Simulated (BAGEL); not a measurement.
**triplet C2H4OSe: levels of theory compared**

Wanted: a comparison of 5 runs (UHF/STO-3G, ROHF/6-31G*, UHF/6-31G*, ROHF/def2-SVP, UHF/def2-SVP) of triplet C2H4OSe. 

The calculation is run with BAGEL 1.2.2.

3 further runs of the same task are left out: 3 that didn't finish. Runs told in other sessions of the task aren't counted.

## (1) Starting point

C2H4OSe: 8 atoms, total charge 0, spin state triplet. As SMILES of the parent species, `[SeH]C1CO1`. The shape is that of a PBE0-D4/def2-TZVP optimisation. This is one conformer, not always the lowest. That shape belongs to the parent species and isn't relaxed for this state.

Bond lengths: Se1–C2 1.940 Å, C2–C3 1.458 Å, C2–O4 1.400 Å, C3–O4 1.424 Å, Se1–H5 1.470 Å, C2–H6 1.087 Å, C3–H7 1.087 Å, C3–H8 1.086 Å. Some angles: Se1–C2–C3 121.2°, Se1–C2–O4 113.7°, C3–C2–O4 59.7°, C2–C3–O4 58.1°, C2–O4–C3 62.1°, Se1–C2–H6 114.1°, C3–C2–H6 120.4°, O4–C2–H6 115.6°, C2–Se1–H5 93.9°, C2–C3–H7 119.6°.

## (2) A single-point energy at UHF/STO-3G (density fitting with qzvpp-jkfit) (run 1)

Input file input.json:

```json
{ "bagel" : [

{
  "title" : "molecule",
  "basis" : "sto-3g",
  "df_basis" : "qzvpp-jkfit",
  "angstrom" : "true",
  "geometry" : [
    { "atom" : "Se", "xyz" : [   -0.171200,    0.715600,    1.828300 ] },
    { "atom" : "C", "xyz" : [   -0.389800,    0.323200,   -0.058900 ] },
    { "atom" : "C", "xyz" : [    0.648500,   -0.370400,   -0.811200 ] },
    { "atom" : "O", "xyz" : [    0.480300,    1.041500,   -0.888300 ] },
    { "atom" : "H", "xyz" : [   -0.973700,   -0.436300,    2.263100 ] },
    { "atom" : "H", "xyz" : [   -1.425000,    0.284600,   -0.386800 ] },
    { "atom" : "H", "xyz" : [    0.383900,   -0.912300,   -1.715700 ] },
    { "atom" : "H", "xyz" : [    1.539000,   -0.702800,   -0.286500 ] }
  ]
},
{ "title" : "uhf", "nopen" : 2 },
{ "title" : "print", "file" : "orbitals.molden", "orbitals" : "true" }

]}
```

On the command line:

```
$ BAGEL_NUM_THREADS=1 BAGEL input.json > input.out
```

Log:

```text
* using 1 threads per process

  ===============================================================
  ===============================================================

  *** Geometry ***

  { "atom" : "Se", "xyz" : [     -0.323521,      1.352288,      3.454986 ] },
  { "atom" : "C", "xyz" : [     -0.736615,      0.610759,     -0.111305 ] },
  { "atom" : "C", "xyz" : [      1.225487,     -0.699955,     -1.532946 ] },
  { "atom" : "O", "xyz" : [      0.907635,      1.968150,     -1.678644 ] },
  { "atom" : "H", "xyz" : [     -1.840026,     -0.824488,      4.276639 ] },
  { "atom" : "H", "xyz" : [     -2.692860,      0.537816,     -0.730946 ] },
  { "atom" : "H", "xyz" : [      0.725466,     -1.723997,     -3.242203 ] },
  { "atom" : "H", "xyz" : [      2.908289,     -1.328100,     -0.541407 ] },

  Number of auxiliary basis functions:      565

  Since a DF basis is specified, we compute 2- and 3-index integrals:
    o Being stored without compression. Storage requirement is 0.006 GB

  Number of basis functions:       37
  Number of electrons      :       58

    * METHOD: MOLECULE                             0.43

  *** Open-shell HF ***

  === Nuclear Repulsion ===
   245.3650545827

      * DIIS with orbital gradients will be used.

  === UHF iteration (sto-3g) ===
      0      -2524.08424581          0.02962407           0.13
      1      -2524.20467372          0.01430272           0.12
      2      -2524.23033008          0.00565774           0.12
      3      -2524.23594064          0.00173593           0.12
      4      -2524.23889672          0.00057580           0.12
      5      -2524.23970828          0.00038267           0.12
      6      -2524.24015327          0.00026659           0.12
      7      -2524.24060926          0.00014863           0.12
      8      -2524.24076083          0.00005246           0.12
      9      -2524.24078056          0.00003126           0.12
     10      -2524.24078520          0.00001337           0.12
     11      -2524.24078588          0.00000830           0.12
     12      -2524.24078618          0.00000355           0.12
     13      -2524.24078624          0.00000231           0.12
     14      -2524.24078626          0.00000125           0.12
     15      -2524.24078627          0.00000047           0.12
     16      -2524.24078627          0.00000018           0.12
     17      -2524.24078627          0.00000009           0.12
     18      -2524.24078627          0.00000006           0.12
     19      -2524.24078627          0.00000003           0.12
     20      -2524.24078627          0.00000002           0.12
     21      -2524.24078627          0.00000001           0.12
    * SCF iteration converged.

    * S^2 (UHF) is 2.0178

    * Permanent dipole moment:
           (    0.453108,     0.613965,    -0.833314) a.u.

    * METHOD: UHF                                  2.90

    * METHOD: PRINT                                0.01

  ===============================================================
```

Run time: 3.6 s. Hardware: 1 thread of Arm Neoverse N1, shared host; peak memory 0.083 GiB.

## (3) The energy at ROHF/6-31G(d) (density fitting with qzvpp-jkfit, spherical functions) (run 2)

Input file calc.json:

```json
{ "bagel" : [

{
  "title" : "molecule",
  "basis" : "6-31gs.json",
  "df_basis" : "qzvpp-jkfit",
  "angstrom" : "true",
  "geometry" : [
    { "atom" : "Se", "xyz" : [   -0.171200,    0.715600,    1.828300 ] },
    { "atom" : "C", "xyz" : [   -0.389800,    0.323200,   -0.058900 ] },
    { "atom" : "C", "xyz" : [    0.648500,   -0.370400,   -0.811200 ] },
    { "atom" : "O", "xyz" : [    0.480300,    1.041500,   -0.888300 ] },
    { "atom" : "H", "xyz" : [   -0.973700,   -0.436300,    2.263100 ] },
    { "atom" : "H", "xyz" : [   -1.425000,    0.284600,   -0.386800 ] },
    { "atom" : "H", "xyz" : [    0.383900,   -0.912300,   -1.715700 ] },
    { "atom" : "H", "xyz" : [    1.539000,   -0.702800,   -0.286500 ] }
  ]
},
{ "title" : "rohf", "nopen" : 2 },
{ "title" : "print", "file" : "orbitals.molden", "orbitals" : "true" }

]}
```

The basis set 6-31G* is read from a file made from the Basis Set Exchange's data (not shown).

On the command line:

```
$ BAGEL_NUM_THREADS=1 BAGEL calc.json > calc.out
```

Log:

```text
* using 1 threads per process

  ===============================================================
  ===============================================================

  *** Geometry ***

  { "atom" : "Se", "xyz" : [     -0.323521,      1.352288,      3.454986 ] },
  { "atom" : "C", "xyz" : [     -0.736615,      0.610759,     -0.111305 ] },
  { "atom" : "C", "xyz" : [      1.225487,     -0.699955,     -1.532946 ] },
  { "atom" : "O", "xyz" : [      0.907635,      1.968150,     -1.678644 ] },
  { "atom" : "H", "xyz" : [     -1.840026,     -0.824488,      4.276639 ] },
  { "atom" : "H", "xyz" : [     -2.692860,      0.537816,     -0.730946 ] },
  { "atom" : "H", "xyz" : [      0.725466,     -1.723997,     -3.242203 ] },
  { "atom" : "H", "xyz" : [      2.908289,     -1.328100,     -0.541407 ] },

  Number of auxiliary basis functions:      565

  Since a DF basis is specified, we compute 2- and 3-index integrals:
    o Being stored without compression. Storage requirement is 0.030 GB

  Number of basis functions:       82
  Number of electrons      :       58

    * METHOD: MOLECULE                             0.60

  *** Open-shell HF ***

  === Nuclear Repulsion ===
   245.3650545827

      * DIIS with orbital gradients will be used.

  === ROHF iteration (6-31gs.json) ===
      0      -2552.06467284          0.03104456           0.31
      1      -2552.16423322          0.02019432           0.31
      2      -2552.19439693          0.01461364           0.30
      3      -2552.21923249          0.00155121           0.30
      4      -2552.22142437          0.00080906           0.30
      5      -2552.22200921          0.00036378           0.31
      6      -2552.22247944          0.00025414           0.31
      7      -2552.22270573          0.00018326           0.31
      8      -2552.22291496          0.00013096           0.31
      9      -2552.22303517          0.00004643           0.30
[... 10 lines of this table left out ...]
     20      -2552.22304621          0.00000006           0.31
     21      -2552.22304621          0.00000003           0.31
     22      -2552.22304621          0.00000002           0.30
     23      -2552.22304621          0.00000001           0.31
    * SCF iteration converged.

    * S^2 (ROHF) is 2.0000

    * Permanent dipole moment:
           (    0.394628,     1.045474,     0.000667) a.u.

    * METHOD: ROHF                                 7.76

    * METHOD: PRINT                                0.02

  ===============================================================
```

Wall time 8.7 s (1 thread of Arm Neoverse N1, shared host); peak memory 0.14 GiB.

Runs 3 to 4 aren't shown in full; the table further down has their settings and results.

## (4) The energy at UHF/def2-SVP (density fitting with qzvpp-jkfit) (run 5)

Input file input.json:

```json
{ "bagel" : [

{
  "title" : "molecule",
  "basis" : "svp",
  "df_basis" : "qzvpp-jkfit",
  "angstrom" : "true",
  "geometry" : [
    { "atom" : "Se", "xyz" : [      -0.171200,       0.715600,       1.828300 ] },
    { "atom" : "C", "xyz" : [      -0.389800,       0.323200,      -0.058900 ] },
    { "atom" : "C", "xyz" : [       0.648500,      -0.370400,      -0.811200 ] },
    { "atom" : "O", "xyz" : [       0.480300,       1.041500,      -0.888300 ] },
    { "atom" : "H", "xyz" : [      -0.973700,      -0.436300,       2.263100 ] },
    { "atom" : "H", "xyz" : [      -1.425000,       0.284600,      -0.386800 ] },
    { "atom" : "H", "xyz" : [       0.383900,      -0.912300,      -1.715700 ] },
    { "atom" : "H", "xyz" : [       1.539000,      -0.702800,      -0.286500 ] }
  ]
},

{
  "title" : "uhf",
  "nopen" : 2
},

{
  "title" : "print",
  "file" : "orbitals.molden",
  "orbitals" : "true"
}

]}
```

On the command line:

```
$ BAGEL_NUM_THREADS=1 BAGEL input.json > input.out
```

Log:

```text
* using 1 threads per process

  ===============================================================
  ===============================================================

  *** Geometry ***

  { "atom" : "Se", "xyz" : [     -0.323521,      1.352288,      3.454986 ] },
  { "atom" : "C", "xyz" : [     -0.736615,      0.610759,     -0.111305 ] },
  { "atom" : "C", "xyz" : [      1.225487,     -0.699955,     -1.532946 ] },
  { "atom" : "O", "xyz" : [      0.907635,      1.968150,     -1.678644 ] },
  { "atom" : "H", "xyz" : [     -1.840026,     -0.824488,      4.276639 ] },
  { "atom" : "H", "xyz" : [     -2.692860,      0.537816,     -0.730946 ] },
  { "atom" : "H", "xyz" : [      0.725466,     -1.723997,     -3.242203 ] },
  { "atom" : "H", "xyz" : [      2.908289,     -1.328100,     -0.541407 ] },

  Number of auxiliary basis functions:      565

  Since a DF basis is specified, we compute 2- and 3-index integrals:
    o Being stored without compression. Storage requirement is 0.040 GB

  Number of basis functions:       94
  Number of electrons      :       58

    * METHOD: MOLECULE                             0.58

  *** Open-shell HF ***

  === Nuclear Repulsion ===
   245.3650545827

      * DIIS with orbital gradients will be used.

  === UHF iteration (svp) ===
      0      -2551.94402743          0.02512813           0.36
      1      -2552.05841130          0.01730000           0.35
      2      -2552.09328912          0.01180680           0.35
      3      -2552.11646688          0.00139621           0.35
      4      -2552.11866201          0.00074997           0.35
      5      -2552.11941170          0.00031750           0.35
      6      -2552.11990232          0.00023324           0.36
      7      -2552.12015592          0.00018865           0.36
      8      -2552.12042122          0.00016356           0.37
      9      -2552.12073946          0.00010356           0.37
[... 19 lines of this table left out ...]
     29      -2552.12101549          0.00000002           0.36
     30      -2552.12101549          0.00000001           0.36
     31      -2552.12101549          0.00000001           0.36
     32      -2552.12101549          0.00000001           0.36
    * SCF iteration converged.

    * S^2 (UHF) is 2.0213

    * Permanent dipole moment:
           (    0.223365,     0.806004,    -0.009654) a.u.

    * METHOD: UHF                                 12.33

    * METHOD: PRINT                                0.03

  ===============================================================
```

It took 13 s on 1 thread of Arm Neoverse N1, shared host; peak memory 0.16 GiB.

## (5) All runs side by side

| run | level | energy (Eh) | dipole moment (D) | ⟨S²⟩ | wall time |
| --- | --- | --- | --- | --- | --- |
| 1 | UHF/STO-3G (density fitting with qzvpp-jkfit) | -2524.240786 | 2.87 | 2.018 | 3.6 s |
| 2 | ROHF/6-31G* (density fitting with qzvpp-jkfit, spherical functions) | -2552.223046 | 2.84 | 2.000 | 8.7 s |
| 3 | UHF/6-31G* (density fitting with qzvpp-jkfit, spherical functions) | -2552.228819 | 2.87 | 2.021 | 11 s |
| 4 | ROHF/def2-SVP (density fitting with qzvpp-jkfit) | -2552.115167 | 2.12 | 2.000 | 11 s |
| 5 | UHF/def2-SVP (density fitting with qzvpp-jkfit) | -2552.121015 | 2.13 | 2.021 | 13 s |

## (6) Results

| quantity | value |
| --- | --- |
| run 5: total energy | -2552.12102 Eh |
| run 5: dipole moment | 2.13 D |
| run 5: ⟨S²⟩ | 2.021 |

The dipole moment (its size) runs from 2.12 D (ROHF/def2-SVP) to 2.87 D (UHF/STO-3G). The two ends differ in method and basis. In run 1 the basis is minimal, so the values are rough. All runs together took 48 s, the longest 13 s.
